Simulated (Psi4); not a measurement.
**DSD-PBEP86/def2-SVPD (density fitting for correlation) run of GaH2ClO (SMILES [OH][GaH][Cl])**

Aim: the vertical ionisation energy of GaH2ClO at DSD-PBEP86/def2-SVPD (density fitting for correlation), from 2 runs. 

The calculation is run with Psi4 1.11.

5 further runs of the same task are left out: 2 that didn't finish, 3 set aside as unsound or not needed. Runs told in other sessions of the task aren't counted.

### Step 1. The system as given

GaH2ClO has 5 atoms, charge 0, and is taken as a singlet. As SMILES, `[OH][GaH][Cl]`. The shape is that of a PBE0-D4/def2-TZVP optimisation. This is one conformer, not always the lowest.

Bond lengths: O1–Ga2 1.772 Å, Ga2–Cl3 2.145 Å, O1–H4 0.960 Å, Ga2–H5 1.541 Å. Angles: O1–Ga2–Cl3 115.0°, O1–Ga2–H5 122.5°, Cl3–Ga2–H5 122.5°, Ga2–O1–H4 113.5°.

### Step 2. The energy at DSD-PBEP86/def2-SVPD (density fitting for correlation)

input.in

```
memory 2200 MB

molecule {
  0 1
  O
  Ga 1 1.772163
  Cl 2 2.144934 1 115.03345
  H 1 0.960472 2 113.49163 3 0.02628
  H 2 1.541363 1 122.45633 4 -179.97593
  symmetry c1
}

set basis def2-SVPD
set reference rks
set puream true
set e_convergence 1e-09
set d_convergence 1e-08
set scf_type pk
set dft_radial_points 99
set dft_spherical_points 590
set num_frozen_docc 15

energy('dsd-pbep86')
```

The run is started by

```bash
psi4 -n 1 input.in input.out
```

input.out:

```text
[...]
  Running in c1 symmetry.
[...]
  Nuclear repulsion =  255.054746025313733
[...]
  Multiplicity = 1
[...]
  Nalpha       = 29
  Nbeta        = 29
[...]
    Number of basis functions: 104
[...]
   @RKS iter   1: -2458.04484991379695   -2.63329e+00   2.30495e-02 ADIIS/DIIS
[...]
   @RKS iter  12: -2459.55584224565837   -9.54969e-12   6.05793e-09 DIIS
[...]
    Orbital Energies [Eh]
    ---------------------
    Doubly Occupied:
       1A   -376.646055     2A   -103.645750     3A    -47.415400
       4A    -41.899124     5A    -41.895741     6A    -41.894386
       7A    -20.068933     8A    -10.180192     9A     -7.751405
      10A     -7.748491    11A     -7.748074    12A     -6.135207
      13A     -4.299162    14A     -4.293400    15A     -4.290208
      16A     -1.211174    17A     -1.131060    18A     -1.125419
      19A     -1.121582    20A     -1.121048    21A     -1.102501
      22A     -0.985091    23A     -0.631741    24A     -0.544312
      25A     -0.476689    26A     -0.455964    27A     -0.443891
      28A     -0.425238    29A     -0.414855
[...]
  @RKS Final Energy: -2459.55584224565837
   => Energetics <=
    Nuclear Repulsion Energy =            255.0547460253137331
    One-Electron Energy =               -3932.5137820893437492
    Two-Electron Energy =                1249.8575488272679195
    DFT Exchange-Correlation Energy =     -31.9543550088963073
    Empirical Dispersion Energy =           0.0000000000000000
    VV10 Nonlocal Energy =                  0.0000000000000000
    Total Energy =                      -2459.5558422456588232
[...]
 Multipole Moments:
 ------------------------------------------------------------------------------------
     Multipole            Electronic (a.u.)      Nuclear  (a.u.)        Total (a.u.)
 ------------------------------------------------------------------------------------
 L = 1.  Multiply by 2.5417464519 to convert [e a0] to [Debye]
 Dipole X            :          0.0000944           -0.0003481           -0.0002536
 Dipole Y            :          1.1377346           -0.9184804            0.2192542
 Dipole Z            :          2.0455098           -1.9901509            0.0553590
 Magnitude           :                                                    0.2261351
[...]
```

Run time: 20 s. Hardware: 1 thread of Intel Xeon Platinum 8259CL at 2.50GHz (Skylake/Cascade Lake), shared host; peak memory 0.81 GiB.

### Step 3. The doublet cation

calc.py

```python
import psi4

psi4.set_memory(2200000000)
psi4.set_num_threads(1)
psi4.core.set_output_file('psi4.out', False)

molecule = psi4.geometry("""
1 2
O     -1.152400     0.516000    -0.496900
Ga     0.470000     0.208100     0.146200
Cl     0.927500    -1.856600     0.504600
H     -1.672300    -0.281800    -0.622300
H      1.477200     1.340600     0.426900
units angstrom
symmetry c1
""")

psi4.set_options({
    'basis': 'def2-SVPD',
    'reference': 'uks',
    'puream': True,
    'e_convergence': 1e-09,
    'd_convergence': 1e-08,
    'scf_type': 'pk',
    'dft_radial_points': 99,
    'dft_spherical_points': 590,
    'num_frozen_docc': 15,
    'maxiter': 100,
})

energy_value, wavefunction = psi4.energy("dsd-pbep86", return_wfn=True)
print(f'dsd-pbep86 energy: {energy_value:.10f} Eh')
```

The run is started by

```bash
python calc.py
```

psi4.out:

```text
[...]
  Running in c1 symmetry.
[...]
  Nuclear repulsion =  255.054728086578365
[...]
  Multiplicity = 2
[...]
  Nalpha       = 29
  Nbeta        = 28
[...]
    Number of basis functions: 104
[...]
   @UKS iter   1: -2457.54626654950880   -2.13471e+00   2.33219e-02 ADIIS/DIIS
[...]
   @UKS iter  20: -2459.13782238509475   -9.09495e-12   7.85304e-09 DIIS
[...]
   @S^2 Observed:                7.587342983E-01
[...]
    Orbital Energies [Eh]
    ---------------------
    Alpha Occupied:
       1A   -376.875016     2A   -104.026396     3A    -47.645007
       4A    -42.128026     5A    -42.126014     6A    -42.123621
       7A    -20.273956     8A    -10.558593     9A     -8.145058
      10A     -8.123924    11A     -8.121116    12A     -6.363923
      13A     -4.525994    14A     -4.524167    15A     -4.517575
      16A     -1.417936    17A     -1.393339    18A     -1.354278
      19A     -1.349464    20A     -1.347640    21A     -1.336367
      22A     -1.316976    23A     -0.855348    24A     -0.829741
      25A     -0.808210    26A     -0.764807    27A     -0.684427
      28A     -0.663847    29A     -0.646309
    Alpha Virtual:
[...]
  @UKS Final Energy: -2459.13782238509475
   => Energetics <=
    Nuclear Repulsion Energy =            255.0547280865783648
    One-Electron Energy =               -3917.3370511607945446
    Two-Electron Energy =                1234.9989047266972193
    DFT Exchange-Correlation Energy =     -31.8544040375760567
    Empirical Dispersion Energy =           0.0000000000000000
    VV10 Nonlocal Energy =                  0.0000000000000000
    Total Energy =                      -2459.1378223850947506
  UHF NO Occupations:
  HONO-2 :   27  A 1.9986029
  HONO-1 :   28  A 1.9977118
[...]
 Multipole Moments:
 ------------------------------------------------------------------------------------
     Multipole            Electronic (a.u.)      Nuclear  (a.u.)        Total (a.u.)
 ------------------------------------------------------------------------------------
 L = 1.  Multiply by 2.5417464519 to convert [e a0] to [Debye]
 Dipole X            :          2.6990922           -1.9985696            0.7005226
 Dipole Y            :         -0.7691942           -0.5554586           -1.3246528
 Dipole Z            :          1.0927982           -0.7081602            0.3846379
 Magnitude           :                                                    1.5470564
[...]
```

The script printed:

```text
dsd-pbep86 energy: -2459.4197108550 Eh
```

Wall time 36 s (1 thread of Intel Xeon Platinum 8259CL at 2.50GHz (Skylake/Cascade Lake), shared host); peak memory 0.8 GiB.

### Step 4. Summary of results

At DSD-PBEP86/def2-SVPD (density fitting for correlation), 15 core orbitals frozen:

| quantity | value |
| --- | --- |
| singlet GaH2ClO: total energy | -2459.85062 Eh |
| singlet GaH2ClO: HOMO energy (SCF part's orbitals) | -11.29 eV |
| singlet GaH2ClO: LUMO energy (SCF part's orbitals) | 0.45 eV |
| singlet GaH2ClO: HOMO–LUMO gap (SCF part's orbitals) | 11.74 eV |
| doublet cation: total energy | -2459.41971 Eh |
| doublet cation: HOMO energy (SCF part's orbitals) (highest over α and β) | -17.49 eV |
| doublet cation: LUMO energy (SCF part's orbitals) (lowest over α and β) | -11.48 eV |
| doublet cation: ⟨S²⟩ | 0.759 |
| vertical ionisation energy (to the doublet cation) | 11.726 eV |

What this shows: The vertical ionisation energy comes to 11.73 eV (1131 kJ/mol). −ε(HOMO) before ionisation, 11.29 eV, is 0.44 eV below this ionisation energy.
